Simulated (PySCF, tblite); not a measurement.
# SiF4: Lewis adducts, NMR shifts, part 2 of 4

tblite 0.8.0 and PySCF 2.14.0. Atoms count from 0. Earlier steps stand in the parts before.

## Step 13: Single point (SiHF₄−): wB97X-D3(BJ)/ma-def2-SVP in water

Geometry: PBE0-D3(BJ)/ma-def2-SVP.

The job: settings as JSON, then the geometry in Å.

```
{"job": {"kind": "sp", "xc": "wB97X", "basis": "ma-def2-SVP", "d3": "d3bj", "grid": 2, "solvent": "water"}, "charge": -1, "multiplicity": 1}
F      1.694859     0.071568     0.162287
Si     0.058127    -0.284641     0.002523
F     -0.259617     1.368907    -0.186000
F     -0.939757    -0.292109     1.358642
F     -0.583447    -0.557837    -1.529225
H      0.336233    -1.762659     0.175624
```

The program printed:

```text
final grid: 63720 points
cycle   1  E = -689.5110238356  dE = -2.323e-04  |g| = 7.446e-03  |ddm| = 9.904e-02
cycle   2  E = -689.5110450455  dE = -2.121e-05  |g| = 5.290e-03  |ddm| = 2.527e-02
cycle   3  E = -689.5110506362  dE = -5.591e-06  |g| = 1.625e-03  |ddm| = 6.527e-03
cycle   4  E = -689.5110520298  dE = -1.394e-06  |g| = 2.827e-04  |ddm| = 7.652e-03
cycle   5  E = -689.5110520649  dE = -3.509e-08  |g| = 1.572e-04  |ddm| = 1.295e-03
cycle   6  E = -689.5110520708  dE = -5.841e-09  |g| = 4.216e-05  |ddm| = 3.897e-04
converged SCF energy = -689.5110520708
```

It took 2 s on 1 thread of Arm Neoverse V2, shared host.

## Step 14: Single point (SiF4): wB97X-D3(BJ)/ma-def2-SVP in water

Geometry: PBE0-D3(BJ)/ma-def2-SVP.

The job: settings as JSON, then the geometry in Å.

```
{"job": {"kind": "sp", "xc": "wB97X", "basis": "ma-def2-SVP", "d3": "d3bj", "grid": 2, "solvent": "water"}, "charge": 0, "multiplicity": 1}
F      1.555711    -0.254371     0.227082
Si     0.003267     0.000912    -0.006915
F     -0.248181     1.556367    -0.222700
F     -0.813060    -0.499329     1.263515
F     -0.478341    -0.798410    -1.295188
```

The program printed:

```text
final grid: 58344 points
cycle   1  E = -688.7663477204  dE = -9.175e-05  |g| = 8.386e-03  |ddm| = 8.128e-02
cycle   2  E = -688.7663536058  dE = -5.885e-06  |g| = 6.718e-03  |ddm| = 1.601e-02
cycle   3  E = -688.7663604795  dE = -6.874e-06  |g| = 1.039e-03  |ddm| = 5.727e-03
cycle   4  E = -688.7663606800  dE = -2.005e-07  |g| = 1.640e-04  |ddm| = 1.587e-03
cycle   5  E = -688.7663606950  dE = -1.497e-08  |g| = 9.213e-06  |ddm| = 8.199e-04
cycle   6  E = -688.7663606950  dE = -4.468e-11  |g| = 1.742e-06  |ddm| = 3.578e-05
converged SCF energy = -688.7663606950
```

Wall time 1.8 s (1 thread of Arm Neoverse V2, shared host).

## Step 15: Geometry optimisation with GFN2-xTB

This step treats SiF5−, `F[Si-](F)(F)(F)F`.

The job: settings as JSON, then the geometry in Å.

```
{"job": {"kind": "relax", "xc": "GFN2-xTB", "basis": "xTB"}, "charge": -1, "multiplicity": 1}
F      1.572000    -0.260500     0.221800
Si    -0.007500     0.009600    -0.029900
F     -0.230700     1.548800    -0.219500
F     -0.815600    -0.484700     1.242900
F     -0.481600    -0.802300    -1.283900
F      0.318100    -1.732700     0.061500
```

The program printed:

```text
step      E/eV     max force
  0    -702.43029    7.971
  1    -704.22588    3.505
  2    -705.15825    2.039
  3    -705.50735    1.975
  4    -705.60906    1.575
  5    -705.69569    0.435
  6    -705.70543    0.322
  7    -705.70890    0.122
  8    -705.70957    0.102
  9    -705.71033    0.061
 10    -705.71049    0.047
 11    -705.71058    0.026
 12    -705.71062    0.025
 13    -705.71069    0.023
 14    -705.71073    0.029
 15    -705.71077    0.027
 16    -705.71084    0.029
 17    -705.71097    0.054
 18    -705.71117    0.071
 19    -705.71137    0.055
 20    -705.71146    0.024
 21    -705.71150    0.016
 22    -705.71151    0.014
 23    -705.71153    0.013
 24    -705.71154    0.006
```

Step by step:

```tsv
step	energy from step 0 (eV)	largest force (eV/Å)
0	0.0000	7.9706
1	-1.7956	3.5050
2	-2.7280	2.0395
3	-3.0771	1.9753
4	-3.1788	1.5754
5	-3.2654	0.4351
6	-3.2751	0.3215
7	-3.2786	0.1221
8	-3.2793	0.1018
9	-3.2800	0.0608
10	-3.2802	0.0465
11	-3.2803	0.0265
12	-3.2803	0.0249
13	-3.2804	0.0234
14	-3.2804	0.0287
15	-3.2805	0.0273
16	-3.2805	0.0290
17	-3.2807	0.0536
18	-3.2809	0.0713
19	-3.2811	0.0550
20	-3.2812	0.0244
21	-3.2812	0.0162
22	-3.2812	0.0137
23	-3.2812	0.0132
24	-3.2812	0.0062
```

Close pairs (by a distance rule), those that changed most:

```tsv
bond	before (Å)	after (Å)	change (Å)
Si1–F5	1.775	1.654	-0.120
Si1–F2	1.567	1.654	+0.087
Si1–F4	1.567	1.628	+0.061
Si1–F3	1.587	1.628	+0.041
F0–Si1	1.622	1.628	+0.006
```

The final coordinates are the input of the step that follows.

## Step 16: Infrared spectrum with GFN2-xTB

The job: settings as JSON, then the geometry in Å.

```
{"job": {"kind": "ir", "xc": "GFN2-xTB", "basis": "xTB"}, "charge": -1, "multiplicity": 1}
F      1.653060    -0.003317     0.172580
Si     0.059262    -0.286812    -0.001232
F     -0.209830     1.335693    -0.177944
F     -0.911759    -0.306101     1.305365
F     -0.565309    -0.551861    -1.481138
F      0.329358    -1.909460     0.175274
```

The program printed:

```text
mode    cm-1     km/mol
  1      84.5      2.19
  2      85.1      2.21
  3     338.2      0.00
  4     338.5      0.00
  5     356.7     79.12
  6     356.8     79.07
  7     394.1     82.58
  8     502.6      0.00
  9     657.7      0.00
 10     795.9    497.05
 11     817.6    385.17
 12     817.7    385.49
ZPE 33.170  H(298)-E 53.271  G(298)-E -43.497 kJ/mol  S 324.56 J/(mol K)
```

Which atoms move in the most intense modes:

```tsv
cm⁻¹	km/mol	atoms
84	2.2	F0 46 %, F4 21 %, F2 13 %, F5 13 %
85	2.2	F3 42 %, F4 28 %, F2 13 %, F5 13 %
357	79.1	Si1 22 %, F5 22 %, F2 21 %, F3 18 %
357	79.1	Si1 22 %, F5 22 %, F2 21 %, F0 19 %
394	82.6	Si1 19 %, F0 18 %, F4 18 %, F3 18 %
796	497.1	Si1 59 %, F2 21 %, F5 21 %
818	385.2	Si1 54 %, F3 29 %, F4 13 %
818	385.5	Si1 54 %, F0 27 %, F4 17 %
```

## Step 17: Geometry optimisation at PBE0-D3(BJ)/ma-def2-SVP

This step treats SiF₅−, `F[Si-](F)(F)(F)F`.

The job, as its differences from that of step 16:

```diff
@@ -1,2 +1,2 @@
-{"job": {"kind": "ir", "xc": "GFN2-xTB", "basis": "xTB"}, "charge": -1, "multiplicity": 1}
+{"job": {"xc": "PBE0", "basis": "ma-def2-SVP", "d3": "d3bj", "grid": 1, "kind": "geom"}, "charge": -1, "multiplicity": 1}
 F      1.653060    -0.003317     0.172580
```

The program printed:

```text
step   0  E = -788.03704682  max force = 0.021015
step   1  E = -788.03991365  max force = 0.003185
step   2  E = -788.03999752  max force = 0.000338
step   3  E = -788.04001832  max force = 0.000406
step   4  E = -788.04003501  max force = 0.000910
step   5  E = -788.04004051  max force = 0.000350
optimisation converged
```

Wall time 20 s (1 thread of Arm Neoverse V2, shared host).

Along the way:

```tsv
step	energy from step 0 (eV)	largest force component (eV/Å)
0	0.0000	1.0806
1	-0.0780	0.1638
2	-0.0803	0.0174
3	-0.0809	0.0209
4	-0.0813	0.0468
5	-0.0815	0.0180
```

Distances of close pairs at the start and the end, largest changes first:

```tsv
bond	before (Å)	after (Å)	change (Å)
Si1–F2	1.654	1.687	+0.033
Si1–F5	1.654	1.687	+0.033
Si1–F3	1.628	1.657	+0.029
Si1–F4	1.628	1.656	+0.028
F0–Si1	1.628	1.656	+0.028
```

The end geometry stands in the next job.

```tsv
at the end point	value
point group (found at 0.08 Å tolerance)	D3h
rotational constants (GHz, main isotopes)	3.232, 2.715, 2.709
```

## Step 18: Single point (SiF5−): wB97X-D3(BJ)/ma-def2-SVP

Geometry: PBE0-D3(BJ)/ma-def2-SVP.

The job: settings as JSON, then the geometry in Å.

```
{"job": {"kind": "sp", "xc": "wB97X", "basis": "ma-def2-SVP", "d3": "d3bj", "grid": 2}, "charge": -1, "multiplicity": 1}
F      1.666213     0.083090     0.147377
Si     0.058914    -0.288052    -0.001121
F     -0.307303     1.351848    -0.152936
F     -0.898901    -0.374327     1.347761
F     -0.585354    -0.570873    -1.500622
F      0.422732    -1.928432     0.152002
```

The program printed:

```text
coarse grid: 7056 points
cycle   1  E = -788.3888247407  dE =  1.600e-01  |g| = 1.009e+00  |ddm| = 2.590e+00
cycle   2  E = -788.4072747663  dE = -1.845e-02  |g| = 1.028e+00  |ddm| = 1.359e+00
cycle   3  E = -788.5636010051  dE = -1.563e-01  |g| = 3.235e-02  |ddm| = 6.054e-01
cycle   4  E = -788.5638730822  dE = -2.721e-04  |g| = 1.016e-02  |ddm| = 4.897e-02
cycle   5  E = -788.5638996967  dE = -2.661e-05  |g| = 3.394e-03  |ddm| = 1.585e-02
cycle   6  E = -788.5639014131  dE = -1.716e-06  |g| = 1.170e-03  |ddm| = 3.085e-03
final grid: 69952 points
cycle   7  E = -788.6774288737  dE = -1.485e-05  |g| = 8.961e-03  |ddm| = 2.061e-02
cycle   8  E = -788.6774291427  dE = -2.690e-07  |g| = 9.057e-03  |ddm| = 9.899e-03
cycle   9  E = -788.6774411152  dE = -1.197e-05  |g| = 2.359e-04  |ddm| = 4.935e-03
cycle  10  E = -788.6774411230  dE = -7.783e-09  |g| = 1.680e-04  |ddm| = 3.573e-04
cycle  11  E = -788.6774411277  dE = -4.745e-09  |g| = 2.975e-05  |ddm| = 1.474e-04
converged SCF energy = -788.6774411277
```

Run time: 3 s. Hardware: 1 thread of Arm Neoverse V2, shared host.

## Step 19: Single point (SiF5−): wB97X-D3(BJ)/ma-def2-SVP in water

Geometry: PBE0-D3(BJ)/ma-def2-SVP.

The job: settings as JSON, then the geometry in Å.

```
{"job": {"kind": "sp", "xc": "wB97X", "basis": "ma-def2-SVP", "d3": "d3bj", "grid": 2, "solvent": "water"}, "charge": -1, "multiplicity": 1}
F      1.666213     0.083090     0.147377
Si     0.058914    -0.288052    -0.001121
F     -0.307303     1.351848    -0.152936
F     -0.898901    -0.374327     1.347761
F     -0.585354    -0.570873    -1.500622
F      0.422732    -1.928432     0.152002
```

The program printed:

```text
final grid: 69952 points
cycle   1  E = -788.7657914438  dE = -1.055e-04  |g| = 5.834e-03  |ddm| = 1.042e-01
cycle   2  E = -788.7657970550  dE = -5.611e-06  |g| = 4.924e-03  |ddm| = 1.955e-02
cycle   3  E = -788.7658009098  dE = -3.855e-06  |g| = 9.331e-04  |ddm| = 3.970e-03
cycle   4  E = -788.7658011784  dE = -2.687e-07  |g| = 3.229e-04  |ddm| = 3.217e-03
cycle   5  E = -788.7658011973  dE = -1.883e-08  |g| = 6.563e-05  |ddm| = 4.148e-04
cycle   6  E = -788.7658011985  dE = -1.271e-09  |g| = 1.072e-05  |ddm| = 1.042e-04
converged SCF energy = -788.7658011985
```

Run time: 2.7 s. Hardware: 1 thread of Arm Neoverse V2, shared host.

## Step 20: Single point (F−): wB97X-D3(BJ)/ma-def2-SVP in water

Geometry: atom.

The job: settings as JSON, then the geometry in Å.

```
{"job": {"kind": "sp", "xc": "wB97X", "basis": "ma-def2-SVP", "d3": "d3bj", "grid": 2, "solvent": "water"}, "charge": -1, "multiplicity": 1}
F      0.000000     0.000000     0.000000
```

The program printed:

```text
final grid: 11608 points
cycle   1  E = -99.9262508545  dE = -2.277e-04  |g| = 2.004e-02  |ddm| = 4.832e-02
cycle   2  E = -99.9262307723  dE =  2.008e-05  |g| = 2.184e-02  |ddm| = 1.824e-02
cycle   3  E = -99.9263064939  dE = -7.572e-05  |g| = 1.709e-03  |ddm| = 1.116e-02
cycle   4  E = -99.9263069065  dE = -4.127e-07  |g| = 1.968e-05  |ddm| = 8.905e-04
cycle   5  E = -99.9263069067  dE = -1.697e-10  |g| = 1.449e-07  |ddm| = 3.351e-05
converged SCF energy = -99.9263069067
```

Wall time 0.07 s (1 thread of Arm Neoverse V2, shared host).

## Step 21: Optimising the geometry with GFN2-xTB

This step treats C₂H₆F₄OSi, `COC.F[Si](F)(F)F`.

The job: settings as JSON, then the geometry in Å.

```
{"job": {"kind": "relax", "xc": "GFN2-xTB", "basis": "xTB"}, "charge": 0, "multiplicity": 1}
F      1.572000    -0.260500     0.221800
Si    -0.007500     0.009600    -0.029900
F     -0.230700     1.548800    -0.219500
F     -0.815600    -0.484700     1.242900
F     -0.481600    -0.802300    -1.283900
O      0.335600    -1.825500     0.065600
C      1.585500    -2.378000    -0.246100
C     -0.598000    -2.757300     0.456000
H      2.271700    -1.574200    -0.521600
H      2.012800    -2.922700     0.636100
H      1.507800    -3.100800    -1.087600
H     -0.811700    -3.507100    -0.356700
H     -1.555200    -2.229700     0.687100
H     -0.293500    -3.327900     1.347600
```

The program printed:

```text
step      E/eV     max force
  0    -875.61665    7.160
  1    -877.20748    3.707
  2    -877.98750    1.943
  3    -878.38079    1.004
  4    -878.52439    0.683
  5    -878.57031    0.505
  6    -878.60661    0.631
  7    -878.63966    0.619
  8    -878.67197    0.610
  9    -878.70335    0.618
 10    -878.73229    0.507
 11    -878.76710    0.468
 12    -878.80564    0.565
 13    -878.82894    0.384
 14    -878.84603    0.249
 15    -878.85321    0.197
 16    -878.85998    0.147
 17    -878.86217    0.101
 18    -878.86349    0.092
 19    -878.86492    0.090
 20    -878.86640    0.080
 21    -878.86755    0.084
 22    -878.86852    0.079
 23    -878.86958    0.098
 24    -878.87077    0.109
 25    -878.87191    0.081
 26    -878.87297    0.078
 27    -878.87409    0.071
 28    -878.87524    0.080
 29    -878.87612    0.086
 30    -878.87672    0.061
 31    -878.87728    0.050
 32    -878.87807    0.078
 33    -878.87916    0.093
 34    -878.88029    0.079
 35    -878.88120    0.062
 36    -878.88179    0.044
 37    -878.88221    0.058
 38    -878.88258    0.069
 39    -878.88295    0.068
 40    -878.88340    0.062
 41    -878.88394    0.052
 42    -878.88447    0.054
 43    -878.88491    0.054
 44    -878.88531    0.059
 45    -878.88576    0.052
 46    -878.88616    0.047
 47    -878.88641    0.046
 48    -878.88660    0.049
 49    -878.88692    0.049
 50    -878.88763    0.077
 51    -878.88928    0.131
 52    -878.89249    0.172
 53    -878.89547    0.118
 54    -878.89702    0.196
 55    -878.89702    0.237
 56    -878.90003    0.060
 57    -878.90089    0.068
 58    -878.90194    0.098
 59    -878.90291    0.098
 60    -878.90405    0.073
 61    -878.90552    0.095
 62    -878.90659    0.121
 63    -878.90873    0.145
 64    -878.90998    0.131
 65    -878.91252    0.069
 66    -878.91347    0.083
 67    -878.91410    0.055
 68    -878.91457    0.029
 69    -878.91473    0.045
 70    -878.91492    0.039
 71    -878.91533    0.031
 72    -878.91562    0.044
 73    -878.91578    0.049
 74    -878.91590    0.043
 75    -878.91604    0.027
 76    -878.91619    0.027
 77    -878.91629    0.018
 78    -878.91633    0.012
 79    -878.91635    0.013
 80    -878.91637    0.013
 81    -878.91641    0.019
 82    -878.91647    0.022
 83    -878.91652    0.019
 84    -878.91655    0.013
 85    -878.91656    0.011
 86    -878.91658    0.011
 87    -878.91660    0.011
 88    -878.91661    0.008
```

Relaxation path: (not every step is listed)

```tsv
step	energy from step 0 (eV)	largest force (eV/Å)
0	0.0000	7.1603
1	-1.5908	3.7069
2	-2.3708	1.9430
3	-2.7641	1.0043
4	-2.9077	0.6832
5	-2.9537	0.5047
6	-2.9900	0.6307
7	-3.0230	0.6187
8	-3.0553	0.6101
15	-3.2366	0.1972
22	-3.2519	0.0788
29	-3.2595	0.0859
36	-3.2651	0.0439
43	-3.2683	0.0539
50	-3.2710	0.0769
57	-3.2842	0.0683
64	-3.2933	0.1314
71	-3.2987	0.0311
78	-3.2997	0.0121
83	-3.2999	0.0190
84	-3.2999	0.0128
85	-3.2999	0.0110
86	-3.2999	0.0110
87	-3.2999	0.0111
88	-3.3000	0.0081
```

Distances of close pairs at the start and the end, largest changes first:

```tsv
bond	before (Å)	after (Å)	change (Å)
Si1–O5	1.869	2.404	+0.535
F0–Si1	1.622	1.574	-0.048
O5–C7	1.376	1.412	+0.036
C7–H11	1.126	1.095	-0.031
C7–H12	1.117	1.087	-0.031
C6–H9	1.121	1.094	-0.027
Si1–F2	1.567	1.584	+0.017
C6–H10	1.112	1.095	-0.017
```

The final coordinates are the input of the step that follows.

## Step 22: Infrared spectrum with GFN2-xTB

The job: settings as JSON, then the geometry in Å.

```
{"job": {"kind": "ir", "xc": "GFN2-xTB", "basis": "xTB"}, "charge": 0, "multiplicity": 1}
F      1.490672     0.347353     0.128571
Si    -0.056970     0.202164    -0.121286
F     -0.460942     1.674430    -0.543230
F     -0.949395    -0.023803     1.155926
F     -0.467903    -0.608569    -1.412194
O      0.534878    -2.039737     0.513768
C      1.650388    -2.588655    -0.154405
C     -0.556641    -2.933623     0.561755
H      2.448647    -1.853328    -0.105878
H      1.971052    -3.509446     0.342023
H      1.414116    -2.806811    -1.201064
H     -0.910230    -3.176184    -0.445915
H     -1.349515    -2.441094     1.118000
H     -0.266486    -3.855175     1.075730
```

The program printed:

```text
mode    cm-1     km/mol
  1      39.1      0.25
  2      87.9      1.62
  3      96.2      1.42
  4     123.1     23.26
  5     141.1     29.21
  6     175.5      3.12
  7     211.5      2.86
  8     214.4      3.22
  9     222.2      0.63
 10     287.8     48.59
 11     289.7     86.72
 12     291.6     73.00
 13     318.3     63.68
 14     440.1      7.12
 15     749.8      0.01
 16     913.2    404.87
 17     952.6     18.68
 18     990.3    314.79
 19    1001.8    282.84
 20    1075.5     36.06
 21    1113.8     18.26
 22    1128.0     28.82
 23    1156.3      6.17
 24    1225.0      8.06
 25    1405.6      0.05
 26    1411.6      0.20
 27    1463.5      0.01
 28    1470.9     20.86
 29    1473.0      8.34
 30    1481.6      2.97
 31    2936.4     61.59
 32    2938.2     11.16
 33    2951.6     17.80
 34    2955.2     53.06
 35    3054.7      5.16
 36    3057.2      6.62
ZPE 238.320  H(298)-E 270.017  G(298)-E 143.117 kJ/mol  S 425.62 J/(mol K)
```

Which atoms move in the most intense modes:

```tsv
cm⁻¹	km/mol	atoms
290	86.7	F2 24 %, Si1 19 %, F4 19 %, F0 13 %
292	73.0	F0 22 %, F2 20 %, Si1 16 %, F3 12 %
318	63.7	O5 26 %, F4 23 %, F0 11 %, Si1 10 %
913	404.9	F2 49 %, Si1 43 %
990	314.8	Si1 50 %, F4 30 %, F0 12 %
1002	282.8	Si1 51 %, F3 26 %, F0 22 %
2936	61.6	H11 56 %, H13 20 %, H10 11 %
2955	53.1	H9 59 %, H10 20 %, H13 11 %
```

[end of part 2 of 4]
